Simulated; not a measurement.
# LaP (Pm-3m): seeking the equilibrium cell, part 2 of 2

Where does the pressure of LaP (Pm-3m) vanish?

DFT r²SCAN, scalar-relativistic, plane waves, PAW.

### Step 5. A new volume, run 4

The input, input.yaml:

```yaml
crystal:
  lattice:
    - [3.6468711579, 0.0, 0.0]
    - [0.0, 3.6468711579, 0.0]
    - [0.0, 0.0, 3.6468711579]
  atoms:
    - { symbol: La, position: [0.0, 0.0, 0.0] }
    - { symbol: P, position: [0.5, 0.5, 0.5] }
basis:
  ecutwfc: 500
  ecutrho_ratio: 4
kpoints:
  mp_grid: { grid: [10, 10, 10] }
hamiltonian:
  xc: r2scan
scf:
  occupations: { method: gaussian, width: 0.05 }
output:
  forces: true
  stress: true
  eigenvalues: true
```

Run with:

```sh
$ dft run input.yaml --threads 1 --pin off --max-ram 2560MiB --backend cpu --events-out ev --progress --plain --runs-dir out
```

Standard output:

```text
Warning: RAYON_NUM_THREADS=1 ignored (pool sized by the plan → 1); use --threads N
Engine: dft, aarch64-unknown-linux-gnu
Pseudopotentials: kind: paw
Pseudopotential: La, paw, valence charge 11, recommended cutoff 500 eV (meta_gga), La.paw
Pseudopotential: P, paw, valence charge 5, recommended cutoff 500 eV (meta_gga), P.paw
Functional definition: r2SCAN
  parameter k0 = 0.174
  parameter k1 = 0.065
  parameter a1 = 4.9479
  exchange = r2scan_x(k0 = k0, k1 = k1, a1 = a1)
  correlation = r2scan_c
Crystal: 2 atoms, lattice volume = 48.502 Å³
Basis set: ecut = 500 eV, 1237 PW (Γ), exchange–correlation on 108×108×108 points (64 copies of the dense FFT grid, shifted against one another)
Bands: 12, of which v1, the nominal top of the filled ones, is band 8 counted from 1 (7 counted from 0)
Symmetry: 48 space group operations
Space group: Pm-3m (ITA 221), of the structure as read, at distance tolerance 3.6e-5 Å
k-points: 56 of 1000
Non-local potential: La, projectors of the file, l = 0: 3, l = 1: 2, l = 2: 2, l = 3: 3
Non-local potential: P, projectors of the file, l = 0: 2, l = 1: 2, l = 2: 2
PAW form: soft (Blöchl's): semilocal exchange-correlation on the pseudo side does not see the compensation charge
PAW frozen core: La, regenerated for the run's functional (the file was generated under x = pbe(κ = 0.804, μ = 0.2195149727645171), c = pbe(β = 0.06672455060314922))
PAW frozen core: P, regenerated for the run's functional (the file was generated under x = pbe(κ = 0.804, μ = 0.2195149727645171), c = pbe(β = 0.06672455060314922))
PAW one-centre angular grid: La, 974 points (default); XC on 160 Gauss nodes
PAW one-centre angular grid: P, 302 points (default); XC on 160 Gauss nodes
Initial density: superposition of atomic densities (neutral atoms: chi_scale 0, normalization atom), corrected by the library's trained network
Initial wavefunctions: pseudopotential atomic-orbital guess
Functional: x = r2scan, c = r2scan; τ floored in thin density (d = 2e-4 eV/Å³)
SCF iter   1: F=—  HF=-7026.613136 eV  |F-HF|=—  |Δ(HF+E_count)|=         —  Δρ=1.27e-2  dr2=1.93e-1  dr2_τ=9.30e-3  ethr=1.77e-3  ⟨swp⟩=5.1  Hψ=3747  notcnv=0
preconditioner: auto → none  [insulator: Δε(μ)=0.063 eV  Ē_g=11.832 eV  σ=0.050 eV  W_gap=0.61  n_scr=6 (ndim 8)  ℏωp=19.9 eV  f_vac=0.000  D(μ)=0.60/eV (n_scr^D=0)  ε∞_Penn≈3.8]
SCF iter   2: F=—  HF=-7026.663959 eV  |F-HF|=—  |Δ(HF+E_count)|=   5.08e-2  Δρ=7.80e-3  dr2=5.47e-2  dr2_τ=3.85e-3  ethr=1.21e-3  ⟨swp⟩=3.1  Hψ=1936  notcnv=0
SCF iter   3: F=—  HF=-7026.651752 eV  |F-HF|=—  |Δ(HF+E_count)|=   1.22e-2  Δρ=2.84e-3  dr2=3.99e-3  dr2_τ=1.37e-4  ethr=3.42e-4  ⟨swp⟩=3.4  Hψ=1325  notcnv=0
SCF iter   4: F=—  HF=-7026.653065 eV  |F-HF|=—  |Δ(HF+E_count)|=   1.31e-3  Δρ=8.64e-4  dr2=8.55e-4  dr2_τ=1.40e-5  ethr=2.49e-5  ⟨swp⟩=2.2  Hψ=1160  notcnv=0
SCF iter   5: F=—  HF=-7026.652937 eV  |F-HF|=—  |Δ(HF+E_count)|=   1.29e-4  Δρ=3.83e-4  dr2=1.67e-4  dr2_τ=7.68e-7  ethr=5.35e-6  ⟨swp⟩=2.3  Hψ=891  notcnv=0
SCF iter   6: F=—  HF=-7026.652907 eV  |F-HF|=—  |Δ(HF+E_count)|=   2.94e-5  Δρ=7.67e-5  dr2=5.07e-6  dr2_τ=6.59e-8  ethr=1.04e-6  ⟨swp⟩=2.0  Hψ=892  notcnv=0
SCF iter   7: F=—  HF=-7026.652908 eV  |F-HF|=—  |Δ(HF+E_count)|=   7.81e-7  Δρ=9.72e-6  dr2=1.05e-7  dr2_τ=1.63e-9  ethr=6.25e-10  ⟨swp⟩=6.6  Hψ=4554  notcnv=0
SCF iter   8: F=-7026.652908 eV  HF=-7026.652908 eV  |F-HF|=8.88e-10  |Δ(HF+E_count)|=   8.75e-9  Δρ=2.29e-6  dr2=2.25e-9  dr2_τ=1.46e-10  ethr=6.25e-10  ⟨swp⟩=5.0  Hψ=2580  notcnv=0
SCF 1 converged in 8 iterations: F = -7026.652908 eV  dr2 = 2.25e-9
SCF converged after 8 iterations
Free energy (F): -7026.652908 eV
Harris-Foulkes:  -7026.652908 eV  (|F-HF|=8.88e-10)
Internal energy: -7026.651900 eV  (E = F + TS)
E sigma→0 (E₀):  -7026.652404 eV
Entropy (-TS):   -0.001008 eV (-0.504 meV/atom)
Fermi energy:    11.333971 eV
--- Per-component energies (eV) ---
  E_band       = -18.777703
  E_kinetic    = 262.089114
  E_local      = -316.872465  (includes V_loc(G=0)·N_el)
  E_nonlocal   = 128.739198
  E_hartree    = 97.218419
  E_xc         = -191.352270
  E_vxc        = -226.083396  (∫ρ·V_xc dr)
  E_paw        = -6014.474835  (= ΣΔE_a)
  E_vpaw       = -71.910784  (= ΣTr[D̂ρ^β])
  E_aug_tail   = 0.000001  (compensation charges beyond the density's cutoff)
  E_vtau       = 10.823282  (kinetic-family band-sum trace: ∫τ·v_τ [+ j·A + Jᵃ·Aᵃ] dr)
  E_ewald      = -991.976732
  E_core_change = -0.022330  (= ΣΔE_core)
  E_smearing   = -0.001008  (= −TS)
  E_closure    = 0.000000  (closes the sum)
  Σ components = -7026.652908   (vs F -7026.652908, Δ=0.00e0)
--- Forces (eV/Å), atoms counted from 1 ---
  atom   1  La     0.00000000     0.00000000    -0.00000000
  atom   2  P      0.00000000     0.00000000    -0.00000000
  max |Σ_I F_I| component: 1.97e-31 eV/Å
--- Stress (GPa, compression-positive) ---
        0.168685       0.000000       0.000000
        0.000000       0.168685       0.000000
        0.000000       0.000000       0.168685
  P = ⅓ Tr σ = 0.1687 GPa (1.687 kbar)
--- Band table (eV; the first three rows and the last of 56) ---
  k-point 0: bands = ["-22.4621", "-5.3417", "-5.3417", "-5.3417", "0.7382", "10.7049", "10.7049", "11.4572", "11.4572", "11.4572", "13.9099", "13.9099"]
  k-point 1: bands = ["-22.4528", "-5.4707", "-5.3303", "-5.3303", "0.8856", "10.3014", "10.7796", "11.3449", "11.3449", "11.7062", "13.8768", "13.9044"]
  k-point 2: bands = ["-22.4282", "-5.7858", "-5.3003", "-5.3003", "1.2708", "9.3414", "10.9943", "11.0523", "11.0523", "12.4270", "13.7727", "13.8909"]
  k-point 55: bands = ["-22.1815", "-5.9956", "-5.9956", "-5.9956", "2.8481", "7.1856", "7.1856", "7.1856", "13.9177", "13.9177", "13.9177", "14.2540"]
```

Run time: 6.8 s. Hardware: 1 thread of Arm Neoverse V1, shared host; peak memory 0.42 GiB.

Read off: volume 24.251 Å³/atom, pressure 0.17 GPa, a metal on this mesh.

### Step 6. Volume adjusted, run 5

Edit input.yaml of step 5 so:

```diff
@@ -2,5 +2,5 @@
   lattice:
-    - [3.6468711579, 0.0, 0.0]
-    - [0.0, 3.6468711579, 0.0]
-    - [0.0, 0.0, 3.6468711579]
+    - [3.6495382917, 0.0, 0.0]
+    - [0.0, 3.6495382917, 0.0]
+    - [0.0, 0.0, 3.6495382917]
   atoms:
```

Run with:

```sh
$ dft run input.yaml --threads 1 --pin off --max-ram 2560MiB --backend cpu --events-out ev --progress --plain --runs-dir out
```

Standard output:

```text
Warning: RAYON_NUM_THREADS=1 ignored (pool sized by the plan → 1); use --threads N
[... 10 set-up lines as earlier in the session ...]
Crystal: 2 atoms, lattice volume = 48.609 Å³
Basis set: ecut = 500 eV, 1237 PW (Γ), exchange–correlation on 108×108×108 points (64 copies of the dense FFT grid, shifted against one another)
Bands: 12, of which v1, the nominal top of the filled ones, is band 8 counted from 1 (7 counted from 0)
[... 2 set-up lines as earlier in the session ...]
k-points: 56 of 1000
[... 10 set-up lines as earlier in the session ...]
SCF iter   1: F=—  HF=-7026.613825 eV  |F-HF|=—  |Δ(HF+E_count)|=         —  Δρ=1.27e-2  dr2=1.94e-1  dr2_τ=9.25e-3  ethr=1.77e-3  ⟨swp⟩=5.1  Hψ=3744  notcnv=0
preconditioner: auto → none  [insulator: Δε(μ)=0.067 eV  Ē_g=11.827 eV  σ=0.050 eV  W_gap=0.64  n_scr=6 (ndim 8)  ℏωp=19.9 eV  f_vac=0.000  D(μ)=0.58/eV (n_scr^D=0)  ε∞_Penn≈3.8]
SCF iter   2: F=—  HF=-7026.664158 eV  |F-HF|=—  |Δ(HF+E_count)|=   5.03e-2  Δρ=7.83e-3  dr2=5.54e-2  dr2_τ=3.87e-3  ethr=1.21e-3  ⟨swp⟩=3.1  Hψ=1937  notcnv=0
SCF iter   3: F=—  HF=-7026.651809 eV  |F-HF|=—  |Δ(HF+E_count)|=   1.23e-2  Δρ=2.85e-3  dr2=4.05e-3  dr2_τ=1.36e-4  ethr=3.46e-4  ⟨swp⟩=3.4  Hψ=1328  notcnv=0
SCF iter   4: F=—  HF=-7026.653130 eV  |F-HF|=—  |Δ(HF+E_count)|=   1.32e-3  Δρ=8.89e-4  dr2=9.14e-4  dr2_τ=1.49e-5  ethr=2.53e-5  ⟨swp⟩=2.1  Hψ=1152  notcnv=0
SCF iter   5: F=—  HF=-7026.652992 eV  |F-HF|=—  |Δ(HF+E_count)|=   1.38e-4  Δρ=3.98e-4  dr2=1.83e-4  dr2_τ=8.25e-7  ethr=5.71e-6  ⟨swp⟩=2.3  Hψ=884  notcnv=0
SCF iter   6: F=—  HF=-7026.652959 eV  |F-HF|=—  |Δ(HF+E_count)|=   3.29e-5  Δρ=7.97e-5  dr2=5.62e-6  dr2_τ=6.98e-8  ethr=1.14e-6  ⟨swp⟩=2.0  Hψ=891  notcnv=0
SCF iter   7: F=—  HF=-7026.652958 eV  |F-HF|=—  |Δ(HF+E_count)|=   1.24e-6  Δρ=1.01e-5  dr2=1.13e-7  dr2_τ=1.78e-9  ethr=3.52e-8  ⟨swp⟩=2.1  Hψ=1042  notcnv=0
SCF iter   8: F=-7026.652958 eV  HF=-7026.652958 eV  |F-HF|=7.55e-11  |Δ(HF+E_count)|=   1.25e-8  Δρ=2.32e-6  dr2=1.67e-9  dr2_τ=1.58e-10  ethr=6.25e-10  ⟨swp⟩=7.3  Hψ=3785  notcnv=0
SCF 1 converged in 8 iterations: F = -7026.652958 eV  dr2 = 1.67e-9
SCF converged after 8 iterations
Free energy (F): -7026.652958 eV
Harris-Foulkes:  -7026.652958 eV  (|F-HF|=7.55e-11)
Internal energy: -7026.651940 eV  (E = F + TS)
E sigma→0 (E₀):  -7026.652449 eV
Entropy (-TS):   -0.001018 eV (-0.509 meV/atom)
Fermi energy:    11.304667 eV
--- Per-component energies (eV) ---
  E_band       = -19.274396
  E_kinetic    = 261.990804
  E_local      = -317.748246  (includes V_loc(G=0)·N_el)
  E_nonlocal   = 128.730349
  E_hartree    = 97.433972
  E_xc         = -191.313056
  E_vxc        = -226.026933  (∫ρ·V_xc dr)
  E_paw        = -6014.471653  (= ΣΔE_a)
  E_vpaw       = -71.910141  (= ΣTr[D̂ρ^β])
  E_aug_tail   = 0.000001  (compensation charges beyond the density's cutoff)
  E_vtau       = 10.821328  (kinetic-family band-sum trace: ∫τ·v_τ [+ j·A + Jᵃ·Aᵃ] dr)
  E_ewald      = -991.251781
  E_core_change = -0.022330  (= ΣΔE_core)
  E_smearing   = -0.001018  (= −TS)
  E_closure    = 0.000000  (closes the sum)
  Σ components = -7026.652958   (vs F -7026.652958, Δ=0.00e0)
--- Forces (eV/Å), atoms counted from 1 ---
  atom   1  La    -0.00000000     0.00000000     0.00000000
  atom   2  P      0.00000000     0.00000000     0.00000000
  max |Σ_I F_I| component: 2.96e-31 eV/Å
--- Stress (GPa, compression-positive) ---
       -0.000328       0.000000       0.000000
        0.000000      -0.000328       0.000000
        0.000000       0.000000      -0.000328
  P = ⅓ Tr σ = -0.0003 GPa (-0.003 kbar)
--- Band table (eV; the first three rows and the last of 56) ---
  k-point 0: bands = ["-22.4980", "-5.3791", "-5.3791", "-5.3791", "0.7155", "10.6802", "10.6802", "11.4252", "11.4252", "11.4252", "13.8725", "13.8725"]
  k-point 1: bands = ["-22.4887", "-5.5070", "-5.3678", "-5.3678", "0.8621", "10.2738", "10.7546", "11.3135", "11.3135", "11.6763", "13.8397", "13.8671"]
  k-point 2: bands = ["-22.4644", "-5.8197", "-5.3381", "-5.3381", "1.2452", "9.3133", "10.9687", "11.0221", "11.0221", "12.3963", "13.7364", "13.8538"]
  k-point 55: bands = ["-22.2199", "-6.0290", "-6.0290", "-6.0290", "2.8198", "7.1662", "7.1662", "7.1662", "13.8797", "13.8797", "13.8797", "14.2148"]
```

It took 6.3 s on 1 thread of Arm Neoverse V1, shared host; peak memory 0.42 GiB.

Read off: volume 24.304 Å³/atom, pressure 0.00 GPa, no gap.

### Step 7. The runs together

```
run  functional  volume (Å³/atom)  pressure (GPa)  energy from the first of its functional (meV/atom)    k mesh
  1         PBE            24.058            0.25                                                 0.0     6×6×6
  2         PBE            24.154           -0.03                                                -0.1     6×6×6
  3      r2SCAN            24.154            0.48                                                 0.0  10×10×10
  4      r2SCAN            24.251            0.17                                                -0.2  10×10×10
  5      r2SCAN            24.304            0.00                                                -0.2  10×10×10
```

The functional changes along the chain: a cheaper one finds the volume first.

### Step 8. Outcome

This closing draws on all 2 parts. Changes of volume or cell count from the first structure of part 1.

```
         quantity                                                                      value
           volume                                                             24.304 Å³/atom
         pressure                                                                   0.00 GPa
conventional cell  a = 3.650 Å, b = 3.650 Å, c = 3.650 Å, α = 90.00°, β = 90.00°, γ = 90.00°
  gap on the mesh                                                               none (metal)
```

The volume went from 24.06 to 24.30 Å³/atom (+1.0 %), where 0.00 GPa is left.
